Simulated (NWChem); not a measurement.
System: imidazole (C3H4N2); SMILES c1c[nH]cn1

Computed with NWChem. Structure relaxed at the PBE0/def2-SVP level.

For level Hartree-Fock/def2-SVPD:

```
Item                         Value
---------------------------  -----
highest occupied level (eV)  -8.77
orbital gap (eV)             11.39
dipole (D)                    3.88
```

**Question.** What are these values for level Hartree-Fock/STO-3G?

**Answer.** The highest occupied level (eV) is -7.19, the orbital gap (eV) is 15.48 and the dipole (D) is 3.62.
